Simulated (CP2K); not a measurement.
# AlH3Br− (SMILES [H][Al-]([H])([H])[Br]): MNDO

What is the vertical electron affinity of AlH3Br− at MNDO? 

The calculation is run with CP2K 2026.2.

**1. The structure to begin with**

AlH3Br− has 5 atoms, charge -1, and is taken as a singlet. SMILES: `[H][Al-]([H])([H])[Br]`. The shape comes from GFN2-xTB, which is rough for such elements, and wasn't checked as a minimum.

Bond lengths: Al1–Br2 2.303 Å, Al1–H3 1.604 Å, Al1–H4 1.603 Å, Al1–H5 1.605 Å. Angles: Br2–Al1–H3 107.0°, Br2–Al1–H4 106.7°, Br2–Al1–H5 106.9°, H3–Al1–H4 112.0°, H3–Al1–H5 111.9°, H4–Al1–H5 111.9°.

**2. Energy and forces at MNDO**

File run.inp:

```
&GLOBAL
  PROJECT_NAME run
  RUN_TYPE ENERGY_FORCE
  PRINT_LEVEL MEDIUM
&END GLOBAL

&FORCE_EVAL
  METHOD QUICKSTEP
  &DFT
    CHARGE -1
    # Quickstep
    &QS
      METHOD MNDO
      EPS_DEFAULT 1.0E-10
      &SE
        &COULOMB
          CUTOFF [angstrom] 50
          RC_RANGE [angstrom] 0
        &END COULOMB
        &EXCHANGE
          CUTOFF [angstrom] 50
          RC_RANGE [angstrom] 0
        &END EXCHANGE
      &END SE
    &END QS
    # cluster boundary conditions
    &POISSON
      PERIODIC NONE
      POISSON_SOLVER ANALYTIC
    &END POISSON
    # SCF settings
    &SCF
      SCF_GUESS ATOMIC
      EPS_SCF 1.0E-07
      MAX_SCF 80
      ADDED_MOS 2
      &DIAGONALIZATION
        ALGORITHM STANDARD
      &END DIAGONALIZATION
      &MIXING
        METHOD DIRECT_P_MIXING
        ALPHA 0.4
      &END MIXING
    &END SCF
    &PRINT
      &MOMENTS
        PERIODIC F
        REFERENCE COM
        MAX_MOMENT 1
      &END MOMENTS
      &MO ON
        ENERGIES T
        OCCUPATION_NUMBERS T
        NDIGITS 6
        &EACH
          QS_SCF 0
        &END EACH
        ADD_LAST NUMERIC
      &END MO
      &HIRSHFELD OFF
      &END HIRSHFELD
    &END PRINT
  &END DFT
  # atoms, cell and kinds
  &SUBSYS
    &CELL
      ABC 10.3 10.7 10.8
      PERIODIC NONE
    &END CELL
    &COORD
      UNIT bohr
      Al    -0.0005669     0.0032881    -0.3425884
      Br     0.0207114    -0.0367174     4.0100177
      H      2.8944557     0.0209193    -1.2435910
      H     -1.4651614     2.5179845    -1.1854819
      H     -1.4494388    -2.5054745    -1.2383564
    &END COORD
    &TOPOLOGY
      &CENTER_COORDINATES
      &END CENTER_COORDINATES
    &END TOPOLOGY
  &END SUBSYS
  &PRINT
    &FORCES ON
    &END FORCES
  &END PRINT
&END FORCE_EVAL
```

Command:

```
$ OMP_NUM_THREADS=1 cp2k.psmp run.inp > run.out
```

The program printed:

```text
CP2K| version string:                                       CP2K version 2026.2
[...]
 GLOBAL| Method name                                                        CP2K
[...]
 GLOBAL| Run type                                                   ENERGY_FORCE
[...]
                             - Atoms:                                          5
[...]
                             - Spherical basis functions:                     11
[...]
 Number of electrons:                                                         14
[...]
     1 P_Mix/Diag. 0.40E+00    0.0     0.70568193       -14.6768798401 -1.47E+01
[...]
    17 DIIS/Diag.  0.13E-07    0.0     0.00000003       -16.1757318681 -5.68E-14
  *** SCF run converged in    17 steps ***
  Core-core repulsion energy [eV]:                            284.53382579676725
  Core Hamiltonian energy [eV]:                              -736.48735376968307
  Two-electron integral energy [eV]:                           23.57895789594128
  Electronic energy [eV]:                                    -724.69787482171250
  Total energy [eV]:                                         -440.16404902494520
  Atomic reference energy [eV]:                               438.26877878859068
  Heat of formation [kcal/mol]:                               -43.70597340264352
[...]
 SE_DIPOLE| Moment [Debye]         -0.02717767       0.04001590      -4.46764285
 SE_DIPOLE| Derivative [a.u.]       0.00000000       0.00000000       0.00000000
 ENERGY| Total FORCE_EVAL ( QS ) energy [hartree]            -16.175731868149448
 FORCES| Atomic forces [hartree/bohr]
 FORCES|   Atom     x               y               z               |f|
 FORCES|      1 -2.70558188E-04  1.69820988E-04 -3.29054977E-02   3.29070481E-02
 FORCES|      2  7.27241624E-05 -3.88983549E-05  4.83437782E-04   4.90422242E-04
 FORCES|      3 -3.77334139E-02 -2.18427111E-04  1.11579292E-02   3.93491756E-02
 FORCES|      4  1.90270697E-02 -3.26266442E-02  1.02306523E-02   3.91304682E-02
 FORCES|      5  1.89041782E-02  3.27141487E-02  1.10334784E-02   3.93614167E-02
 FORCES| Sum     4.85722573E-17  4.16333634E-17  1.11022302E-16
 FORCES| Total atomic force                                       1.28134901E-16
[...]
```

Wall time 0.51 s (1 thread of Arm Neoverse N1, shared host); peak memory 0.14 GiB.

**3. Doublet [AlH3Br]2− at the same level**

File gas.inp:

```
&GLOBAL
  PROJECT gas
  RUN_TYPE ENERGY_FORCE
  PRINT_LEVEL MEDIUM
&END GLOBAL
&FORCE_EVAL
  METHOD Quickstep
  &DFT
    CHARGE -2
    MULTIPLICITY 2
    UKS T
    # Quickstep
    &QS
      METHOD MNDO
      EPS_DEFAULT 1.0E-10
      &SE
        &COULOMB
          CUTOFF [angstrom] 50
          RC_RANGE [angstrom] 0
        &END COULOMB
        &EXCHANGE
          CUTOFF [angstrom] 50
          RC_RANGE [angstrom] 0
        &END EXCHANGE
      &END SE
    &END QS
    &POISSON
      PERIODIC NONE
      POISSON_SOLVER ANALYTIC
    &END POISSON
    &SCF
      SCF_GUESS ATOMIC
      EPS_SCF 1.0E-07
      MAX_SCF 80
      &DIAGONALIZATION
        ALGORITHM STANDARD
      &END DIAGONALIZATION
      &MIXING
        METHOD DIRECT_P_MIXING
        ALPHA 0.4
      &END MIXING
    &END SCF
    &PRINT
      &MOMENTS
        PERIODIC F
        REFERENCE COM
        MAX_MOMENT 1
      &END MOMENTS
      &MO ON
        ENERGIES T
        OCCUPATION_NUMBERS T
        NDIGITS 6
        &EACH
          QS_SCF 0
        &END EACH
        ADD_LAST NUMERIC
      &END MO
      &HIRSHFELD OFF
      &END HIRSHFELD
    &END PRINT
  &END DFT
  # structure
  &SUBSYS
    # vacuum box
    &CELL
      ABC [angstrom] 10.3 10.7 10.8
      PERIODIC NONE
    &END CELL
    &COORD
      UNIT bohr
      Al    -0.0005669     0.0032881    -0.3425884
      Br     0.0207114    -0.0367174     4.0100177
      H      2.8944557     0.0209193    -1.2435910
      H     -1.4651614     2.5179845    -1.1854819
      H     -1.4494388    -2.5054745    -1.2383564
    &END COORD
    &TOPOLOGY
      &CENTER_COORDINATES
      &END CENTER_COORDINATES
    &END TOPOLOGY
  &END SUBSYS
  # extra output
  &PRINT
    &FORCES ON
    &END FORCES
  &END PRINT
&END FORCE_EVAL
```

Command:

```
$ OMP_NUM_THREADS=1 cp2k.psmp gas.inp > gas.out
```

The program printed:

```text
CP2K| version string:                                       CP2K version 2026.2
[...]
 GLOBAL| Method name                                                        CP2K
[...]
 GLOBAL| Run type                                                   ENERGY_FORCE
[...]
                             - Atoms:                                          5
[...]
                             - Spherical basis functions:                     11
[...]
 Number of electrons:                                                          8
[...]
     1 P_Mix/Diag. 0.40E+00    0.0     0.53026065       -14.6696266962 -1.47E+01
[...]
    28 DIIS/Diag.  0.36E-07    0.0     0.00000005       -15.9682132707 -1.42E-14
  *** SCF run converged in    28 steps ***
  Core-core repulsion energy [eV]:                            284.53382579676725
  Core Hamiltonian energy [eV]:                              -761.24680910599693
  Two-electron integral energy [eV]:                           84.39160499318426
  Electronic energy [eV]:                                    -719.05100660940479
  Total energy [eV]:                                         -434.51718081263755
  Atomic reference energy [eV]:                               438.26877878859068
  Heat of formation [kcal/mol]:                                86.51391142500403
[...]
 SE_DIPOLE| Moment [Debye]         -0.03754233       0.07323702      -8.79081581
 SE_DIPOLE| Derivative [a.u.]       0.00000000       0.00000000       0.00000000
 ENERGY| Total FORCE_EVAL ( QS ) energy [hartree]            -15.968213270709700
 FORCES| Atomic forces [hartree/bohr]
 FORCES|   Atom     x               y               z               |f|
 FORCES|      1 -1.02620536E-05 -9.64138765E-05 -1.00161081E-02   1.00165774E-02
 FORCES|      2  1.61780516E-04 -2.59207839E-04  2.68509319E-02   2.68526703E-02
 FORCES|      3 -2.69321771E-02 -6.86531092E-06 -5.37912695E-03   2.74641078E-02
 FORCES|      4  1.34329298E-02 -2.30704043E-02 -6.01919464E-03   2.73663637E-02
 FORCES|      5  1.33477288E-02  2.34328913E-02 -5.43650218E-03   2.75103220E-02
 FORCES| Sum    -2.77555756E-17  5.20417043E-17 -5.55111512E-17
 FORCES| Total atomic force                                       8.09950546E-17
[...]
```

Run time: 0.55 s. Hardware: 1 thread of Arm Neoverse N1, shared host; peak memory 0.14 GiB.

**4. Outcome**

Level: MNDO.

| quantity | value |
| --- | --- |
| singlet AlH3Br−: total energy | -16.17573 Eh |
| singlet AlH3Br−: HOMO energy | -5.18 eV |
| singlet AlH3Br−: LUMO energy | 5.71 eV |
| singlet AlH3Br−: HOMO–LUMO gap | 10.89 eV |
| singlet AlH3Br−: heat of formation at this unrelaxed shape | -43.7 kcal/mol |
| singlet AlH3Br−: largest force on an atom | 2.024 eV/Å |
| doublet [AlH3Br]2−: total energy | -15.96821 Eh |
| doublet [AlH3Br]2−: HOMO energy (highest over α and β) | 5.58 eV |
| doublet [AlH3Br]2−: heat of formation at this unrelaxed shape | 86.5 kcal/mol |
| doublet [AlH3Br]2−: largest force on an atom | 1.415 eV/Å |
| vertical electron affinity (to the doublet dianion) | -5.647 eV |

In words: The dianion lies 5.65 eV (545 kJ/mol) above the anion: the electron isn't bound at this level. The largest force (singlet AlH3Br−) is 2.02 eV/Å: the shape isn't a stationary point for this species at this level. The HOMO (doublet [AlH3Br]2−) lies at positive energy, 5.58 eV: the electron is unbound at this level or held by a compact basis; values depend on the basis.
